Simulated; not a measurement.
# Mn2O3: a trial structure relaxed, part 2 of 3

Where does Mn2O3 go from the start given, Mg3P2 type (Pn-3m, No. 224)?

DFT PBE, scalar-relativistic, plane waves, PAW. The steps go on from the part before.

### Step 4. Relaxing cell and atoms

input.yaml reads:

```yaml
crystal:
  lattice:
    - [4.6930992027, 0.0, 0.0]
    - [0.0, 4.6930992027, 0.0]
    - [0.0, 0.0, 4.6930992027]
  atoms:
    - { symbol: Mn, position: [0.25, 0.25, 0.25], spin: 3.25 }
    - { symbol: Mn, position: [0.25, 0.75, 0.75], spin: 3.25 }
    - { symbol: Mn, position: [0.75, 0.75, 0.25], spin: 3.25 }
    - { symbol: Mn, position: [0.75, 0.25, 0.75], spin: 3.25 }
    - { symbol: O, position: [0.0, 0.5, 0.5] }
    - { symbol: O, position: [0.0, 0.5, 0.0] }
    - { symbol: O, position: [0.5, 0.0, 0.5] }
    - { symbol: O, position: [0.0, 0.0, 0.5] }
    - { symbol: O, position: [0.5, 0.0, 0.0] }
    - { symbol: O, position: [0.5, 0.5, 0.0] }
basis:
  ecutwfc: 420
kpoints:
  mp_grid: { grid: [8, 8, 8] }
hamiltonian:
  xc: pbe
scf:
  occupations: { method: gaussian, width: 0.1 }
output:
  forces: true
  stress: true
  eigenvalues: true
  populations: true
magnetization:
  spin_polarized: true
relax:
  adjacent_minimum: "off"
  f_tol: 0.01
  max_steps: 80
  cell: { stress_tol: 0.05 }
```

Started as:

```bash
$ dft run input.yaml --threads 1 --pin off --max-ram 2560MiB --backend cpu --events-out ev --progress --plain --runs-dir out
```

Standard output:

```text
Warning: RAYON_NUM_THREADS=1 ignored (pool sized by the plan → 1); use --threads N
Engine: dft, aarch64-unknown-linux-gnu
Pseudopotentials: kind: paw
Pseudopotential: Mn, paw, valence charge 15, recommended cutoff 420 eV (normal), Mn.paw
Pseudopotential: O, paw, valence charge 6, recommended cutoff 420 eV (normal), O.paw
Functional definition: PBE
  parameter kappa = 0.804
  parameter beta = 0.06672455060314922
  exchange = pbe_x(kappa = kappa, mu = beta*pi^2/3)
  correlation = pbe_c(beta = beta)
Crystal: 10 atoms, lattice volume = 103.366 Å³
Basis set: ecut = 420 eV, 2007 PW (Γ), exchange–correlation on 64×64×64 points (8 copies of the dense FFT grid, shifted against one another)
Bands: 66, of which v1, the nominal top of the filled ones, is band 48 counted from 1 (47 counted from 0)
Symmetry: 48 space group operations
Space group: Pn-3m (ITA 224), of the structure as read, at distance tolerance 4.7e-5 Å
Magnetic group: BNS 224.110 (UNI 1612), of the structure as read, at distance tolerance 4.7e-5 Å
k-points: 35 of 512
Non-local potential: Mn, projectors of the file, l = 0: 3, l = 1: 2, l = 2: 3, l = 3: 1
Non-local potential: O, projectors of the file, l = 0: 2, l = 1: 2, l = 2: 1
PAW form: soft (Blöchl's): semilocal exchange-correlation on the pseudo side does not see the compensation charge
PAW one-centre angular grid: Mn, 590 points (default); XC on 64 Gauss nodes
PAW one-centre angular grid: O, 110 points (default); XC on 64 Gauss nodes
Initial density: superposition of atomic densities (chi_scale 0.1, normalization cell, long waves kept (reshape's long-wave potential 0.00 eV rms))
Starting moments: Σ|m| = 13 μB on 4 of 10 sites
Initial wavefunctions: pseudopotential atomic-orbital guess
Functional: x = pbe(κ = 0.804, μ = 0.2195149727645171), c = pbe(β = 0.06672455060314922)
SCF iter   1: F=—  HF=-18997.255508 eV  |F-HF|=—  |Δ(HF+E_count)|=         —  Δρ=1.10e-1 (↑1.10e-1 ↓4.27e-2)  dr2=1.83e1  dr2_m=1.74e0  M=12.971 μB ∫|m|=13.841 μB  β_m=0.30  ethr=3.10e-3  ⟨swp⟩=5.4  Hψ=14211  notcnv=0  defer=59
Mixer restart at iter 1: flushing history
preconditioner: auto → Kerker (q_TF=auto, 2.695 Å⁻¹)  [metal: Δε(μ)=0.004 eV  Ē_g=9.933 eV  σ=0.100 eV  W_gap=0.02  n_scr=32 (ndim 8)  ℏωp=29.2 eV  f_vac=0.000  D(μ)=6.45/eV (n_scr^D=80)]
spin=Collinear: Kerker preconditioning applied to the charge; magnetization (m = ρ↑ − ρ↓) channel mixes plain (no charge-response kernel on spin).
SCF iter   2: F=—  HF=-18997.732322 eV  |F-HF|=—  |Δ(HF+E_count)|=   4.77e-1  Δρ=5.23e-2 (↑5.23e-2 ↓2.13e-2)  dr2=3.34e0  dr2_m=6.94e-1  M=13.189 μB ∫|m|=13.862 μB  β_m=0.40  ethr=3.10e-3  ⟨swp⟩=3.1  Hψ=9857  notcnv=0  defer=384
SCF iter   3: F=—  HF=-18997.920365 eV  |F-HF|=—  |Δ(HF+E_count)|=   1.88e-1  Δρ=2.17e-2 (↑2.17e-2 ↓1.38e-2)  dr2=8.00e-1  dr2_m=1.38e-1  M=13.264 μB ∫|m|=13.949 μB  β_m=0.60  ethr=3.10e-3  ⟨swp⟩=2.1  Hψ=6218  notcnv=0  defer=381
SCF iter   4: F=—  HF=-18997.835520 eV  |F-HF|=—  |Δ(HF+E_count)|=   8.48e-2  Δρ=6.52e-3 (↑6.52e-3 ↓5.77e-3)  dr2=1.15e-1  dr2_m=1.04e-3  M=13.353 μB ∫|m|=14.105 μB  β_m=0.80  ethr=8.33e-4  ⟨swp⟩=2.6  Hψ=8080  notcnv=0  defer=381
SCF iter   5: F=—  HF=-18997.881502 eV  |F-HF|=—  |Δ(HF+E_count)|=         —  Δρ=2.50e-3 (↑1.39e-3 ↓2.50e-3)  dr2=1.25e-2  dr2_m=7.90e-4  M=13.406 μB ∫|m|=14.219 μB  β_m=0.80  ethr=1.20e-4  ⟨swp⟩=2.4  Hψ=7769  notcnv=0  defer=382
Mixer restart at iter 5: flushing history
SCF iter   6: F=—  HF=-18997.885493 eV  |F-HF|=—  |Δ(HF+E_count)|=   3.99e-3  Δρ=2.23e-3 (↑2.23e-3 ↓8.32e-4)  dr2=5.30e-3  dr2_m=1.06e-3  M=13.420 μB ∫|m|=14.254 μB  β_m=0.83  ethr=1.30e-5  ⟨swp⟩=2.0  Hψ=8646  notcnv=0  defer=382
SCF iter   7: F=—  HF=-18997.887613 eV  |F-HF|=—  |Δ(HF+E_count)|=   2.12e-3  Δρ=6.91e-4 (↑6.91e-4 ↓4.58e-4)  dr2=1.07e-3  dr2_m=9.13e-5  M=13.399 μB ∫|m|=14.233 μB  β_m=0.80  ethr=5.52e-6  ⟨swp⟩=2.0  Hψ=8531  notcnv=0  defer=382
SCF iter   8: F=—  HF=-18997.888385 eV  |F-HF|=—  |Δ(HF+E_count)|=   7.72e-4  Δρ=2.96e-4 (↑2.96e-4 ↓2.80e-4)  dr2=3.89e-4  dr2_m=1.30e-5  M=13.397 μB ∫|m|=14.233 μB  β_m=0.90  ethr=1.11e-6  ⟨swp⟩=2.2  Hψ=6424  notcnv=0  defer=382
SCF iter   9: F=—  HF=-18997.888861 eV  |F-HF|=—  |Δ(HF+E_count)|=   4.76e-4  Δρ=2.88e-4 (↑2.88e-4 ↓1.57e-4)  dr2=1.52e-4  dr2_m=6.87e-6  M=13.392 μB ∫|m|=14.229 μB  β_m=0.95  ethr=4.05e-7  ⟨swp⟩=2.0  Hψ=6410  notcnv=0  defer=382
SCF iter  10: F=—  HF=-18997.888936 eV  |F-HF|=—  |Δ(HF+E_count)|=   7.49e-5  Δρ=5.26e-5 (↑5.26e-5 ↓2.74e-5)  dr2=5.28e-6  dr2_m=2.94e-7  M=13.392 μB ∫|m|=14.230 μB  β_m=0.97  ethr=1.59e-7  ⟨swp⟩=2.0  Hψ=6471  notcnv=0  defer=382
SCF iter  11: F=—  HF=-18997.888812 eV  |F-HF|=—  |Δ(HF+E_count)|=   1.24e-4  Δρ=6.05e-6 (↑5.69e-6 ↓6.05e-6)  dr2=1.50e-7  dr2_m=2.12e-9  M=13.392 μB ∫|m|=14.230 μB  β_m=0.99  ethr=5.49e-9  ⟨swp⟩=2.0  Hψ=6989  notcnv=0  defer=382
SCF iter  12: F=—  HF=-18997.888812 eV  |F-HF|=—  |Δ(HF+E_count)|=   8.93e-8  Δρ=3.87e-6 (↑3.87e-6 ↓3.17e-6)  dr2=2.60e-8  dr2_m=5.19e-9  M=13.392 μB ∫|m|=14.230 μB  β_m=0.99  ethr=1.57e-10  ⟨swp⟩=2.0  Hψ=6861  notcnv=0  defer=382
SCF iter  13: F=-18997.888812 eV  HF=-18997.888812 eV  |F-HF|=6.80e-9  |Δ(HF+E_count)|=   3.82e-9  Δρ=2.20e-6 (↑1.59e-6 ↓2.20e-6)  dr2=1.06e-8  dr2_m=5.94e-10  M=13.392 μB ∫|m|=14.230 μB  ethr=2.71e-11  ⟨swp⟩=8.4  Hψ=17620  notcnv=0
SCF 1 converged in 13 iterations: F = -18997.888812 eV  dr2 = 1.06e-8
relax step   1: F+E_penalty+E_count = -18997.88881187 eV  Δ(F+E_penalty+E_count) = +0.000e0 eV  max|allowed force component| = 1.492e-17 eV/Å  Δτ_max = 0.0000 Å  P = +0.905 GPa  Ω = 103.366 Å³  (13 SCF iters, dr2 threshold 1.00e-7 eV, accepted)
[... 15 lines left out ...]
relax step   2: F+E_penalty+E_count = -18997.88876943 eV  Δ(F+E_penalty+E_count) = +4.244e-5 eV  max|allowed force component| = 1.804e-17 eV/Å  Δτ_max = 0.0000 Å  P = +0.454 GPa  Ω = 103.643 Å³  energy of the carried Pulay correction = -1.215e-3 eV  (7 SCF iters, dr2 threshold 1.00e-6 eV, accepted)
[... 12 lines left out ...]
relax step   3: F+E_penalty+E_count = -18997.88794114 eV  Δ(F+E_penalty+E_count) = +8.283e-4 eV  max|allowed force component| = 3.267e-17 eV/Å  Δτ_max = 0.0000 Å  P = +0.003 GPa  Ω = 103.923 Å³  energy of the carried Pulay correction = -2.440e-3 eV  (7 SCF iters, dr2 threshold 5.15e-7 eV, accepted)
[... 13 lines left out ...]
relax step   4: F+E_penalty+E_count = -18997.89058161 eV  Δ(F+E_penalty+E_count) = -2.640e-3 eV  max|allowed force component| = 3.394e-17 eV/Å  Δτ_max = 0.0000 Å  P = +0.043 GPa  Ω = 103.923 Å³  stress off target by 4.35e-2 GPa  SCF on the basis re-selected at this cell (its energy is not comparable with the rows above)  (8 SCF iters)
basis re-selected at this cell: Δ(F+E_penalty+E_count) = -2.640e-3 eV, ΔP = +0.040 GPa vs the last step (what re-selecting the basis moved, of the pressure what is left beyond the Pulay correction that the steps carried, after the strain that the cell walked since its last selection, with what the two solves' SCF thresholds leave and, on support functions, any second-order correction that the steps lacked; it is no measure of the basis error at this ecutwfc). This SCF's stress stands 4.35e-2 GPa from its target on what of the cell is left free (relax.cell.stress_tol is 5.00e-2 GPa) and its largest allowed force component is 3.39e-17 eV/Å (relax.f_tol is 1.00e-2 eV/Å): within both
SCF converged after 8 iterations
Magnetization: 13.4463 μB (54.7232 up, 41.2768 down)
Absolute magnetization: 14.3055 μB (∫|ρ↑−ρ↓|, with the PAW one-centre terms)
Spin contamination: 0.3474 ħ² per cell (⟨S²⟩ above its minimum at these occupations)
Per-site moments (μB) at R_I (Å): [(3.0179992618489555, 0.8397724730382383), (3.017999261848951, 0.8397724730382383), (3.017999261848953, 0.8397724730382383), (3.0179992618489546, 0.8397724730382383), (-0.06290580708016079, 0.8397724730382383), (-0.06290580708016033, 0.8397724730382383), (-0.06290580708016068, 0.8397724730382383), (-0.06290580708016039, 0.8397724730382383), (-0.06290580708016046, 0.8397724730382383), (-0.06290580708016076, 0.8397724730382383)]
Free energy (F): -18997.890582 eV
Harris-Foulkes:  -18997.890582 eV  (|F-HF|=0.00e0)
Internal energy: -18997.870608 eV  (E = F + TS)
E sigma→0 (E₀):  -18997.880595 eV
Entropy (-TS):   -0.019973 eV (-1.997 meV/atom)
Fermi energy:    11.885994 eV
--- Per-component energies (eV) ---
  E_band       = -1122.749860
  E_kinetic    = 2245.410610
  E_local      = -10254.226699  (includes V_loc(G=0)·N_el)
  E_nonlocal   = 1266.308412
  E_hartree    = 4081.102744
  E_xc         = -890.185236
  E_vxc        = -1137.418224  (∫ρ·V_xc dr)
  E_paw        = -6148.278858  (= ΣΔE_a)
  E_vpaw       = -1405.043979  (= ΣTr[D̂ρ^β])
  E_aug_tail   = 0.014333  (compensation charges beyond the density's cutoff)
  E_ewald      = -9298.015913
  E_smearing   = -0.019973  (= −TS)
  E_closure    = -0.000000  (closes the sum)
  Σ components = -18997.890582   (vs F -18997.890582, Δ=0.00e0)
--- Forces (eV/Å), atoms counted from 1 ---
  atom   1  Mn     0.00000000    -0.00000000    -0.00000000
  atom   2  Mn    -0.00000000     0.00000000     0.00000000
  atom   3  Mn    -0.00000000    -0.00000000     0.00000000
  atom   4  Mn     0.00000000     0.00000000     0.00000000
  atom   5  O      0.00000000    -0.00000000     0.00000000
  atom   6  O     -0.00000000     0.00000000     0.00000000
  atom   7  O      0.00000000    -0.00000000    -0.00000000
  atom   8  O     -0.00000000     0.00000000    -0.00000000
  atom   9  O     -0.00000000     0.00000000    -0.00000000
  atom  10  O      0.00000000    -0.00000000     0.00000000
  max |Σ_I F_I| component: 9.25e-18 eV/Å
--- Stress (GPa, compression-positive) ---
        0.043481       0.000000       0.000000
        0.000000       0.043481      -0.000000
        0.000000      -0.000000       0.043481
  P = ⅓ Tr σ = 0.0435 GPa (0.435 kbar)
--- Band table (eV; the first three rows and the last of 70) ---
  k-point 0 ↑: bands = ["-70.1828", "-70.1787", "-70.1787", "-70.1787", "-38.9922", "-38.9922", "-38.9649", "-38.9649", "-38.9649", "-38.9547", "-38.9547", "-38.9547", "-38.7653", "-38.7430", "-38.7430", "-38.7430", "-8.8765", "-7.4760", "-7.4760", "-6.5585", "-6.5585", "-5.6503", "3.4353", "3.4353", "3.4353", "5.3812", "5.3812", "5.3812", "5.6194", "5.6194", "5.6194", "7.3861", "7.3861", "7.3861", "7.6893", "7.6893", "7.6893", "7.8512", "8.7705", "8.7705", "9.0105", "9.0105", "9.0105", "9.1185", "9.1185", "9.1185", "10.1043", "10.1043", "10.1043", "10.4546", "10.4546", "10.5422", "10.5422", "10.5422", "12.8507", "12.8507", "12.8507", "12.9793", "12.9793", "12.9793", "14.0913", "14.6586", "21.6301", "21.6301", "21.6301", "22.5544"]
[... 3 lines left out ...]
--- Relaxed structure (3 steps of the walk, 3 accepted, 1 SCFs on fresh bases) ---
  F+E_penalty+E_count = -18997.89058161 eV   max|allowed force component| = 3.394e-17 eV/Å   (the final SCF, on the basis selected at the relaxed cell)
  cell:  # Å, volume = 103.9229 Å³
    - [4.701506553858566, 5.617295671129437e-35, 1.0432120532097527e-34]
    - [-2.407412430484045e-35, 4.701506553858566, 8.024708101613482e-36]
    - [1.0432120532097527e-34, 8.024708101613482e-36, 4.701506553858566]
  atoms:
    - { symbol: Mn, position: [0.25, 0.25, 0.25] }
    - { symbol: Mn, position: [0.25, 0.75, 0.75] }
    - { symbol: Mn, position: [0.75, 0.75, 0.25] }
    - { symbol: Mn, position: [0.75, 0.25, 0.75] }
    - { symbol: O, position: [1.790021557526096e-35, 0.5, 0.5] }
    - { symbol: O, position: [5.930948725121214e-36, 0.5, -2.039517652170855e-36] }
    - { symbol: O, position: [0.5, -4.457750388271913e-36, 0.5] }
    - { symbol: O, position: [6.518725222226288e-36, -1.4654336757369756e-36, 0.5] }
    - { symbol: O, position: [0.5, 2.8093044850272187e-36, -3.2417877598857855e-36] }
    - { symbol: O, position: [0.5, 0.5, 2.7428456651840863e-36] }
--- Löwdin populations: 10 sites ---
  site symbol       q [e]    m [muB]
     0     Mn     13.7754     3.4061
     1     Mn     13.7754     3.4061
     2     Mn     13.7754     3.4061
     3     Mn     13.7754     3.4061
     4      O      6.7467    -0.0417
     5      O      6.7467    -0.0417
     6      O      6.7467    -0.0417
     7      O      6.7467    -0.0417
     8      O      6.7467    -0.0417
     9      O      6.7467    -0.0417
  spilling = 0.004357 (of n_electrons = 96.000000)
```

Wall time 2.2 min (1 thread of Arm Neoverse V2, shared host); peak memory 0.63 GiB.

The steps of the relaxation:

```csv
step,energy from step 1 (eV/cell),largest force component (eV/Å),pressure (GPa),volume (Å³)
1,0.0000,0.0000,0.91,103.37
2,0.0000,0.0000,0.45,103.64
3,0.0009,0.0000,0.00,103.92
4,-0.0018,0.0000,0.04,103.92
```

Step 1 is the start. Step 4 repeats the geometry before it on a plane-wave basis chosen anew for that cell, so its energy need not be comparable with the rows above.

|  | before | after | change |
| --- | --- | --- | --- |
| a (Å) | 4.693 | 4.702 | +0.2 % |
| b (Å) | 4.693 | 4.702 | +0.2 % |
| c (Å) | 4.693 | 4.702 | +0.2 % |
| volume (Å³/atom) | 10.34 | 10.39 | +0.5 % |
| shortest distance (Å) | 2.032 | 2.036 | +0.2 % |
| space group (0.01 Å) | Pn-3m | Pn-3m | same |

The run keeps the 48 symmetry operations of the start, so it could not have lowered the symmetry.

Site by site:

```csv
atom,moment in the atom's sphere (μB),Löwdin electrons
Mn1,3.02,13.78
Mn2,3.02,13.78
Mn3,3.02,13.78
Mn4,3.02,13.78
O5,-0.06,6.75
O6,-0.06,6.75
O7,-0.06,6.75
O8,-0.06,6.75
O9,-0.06,6.75
O10,-0.06,6.75
```

The Löwdin counts miss 0.42 of the 96 electrons, which the atomic orbitals do not span, so they are no charges.

(Part 2 of 3 ends here.)
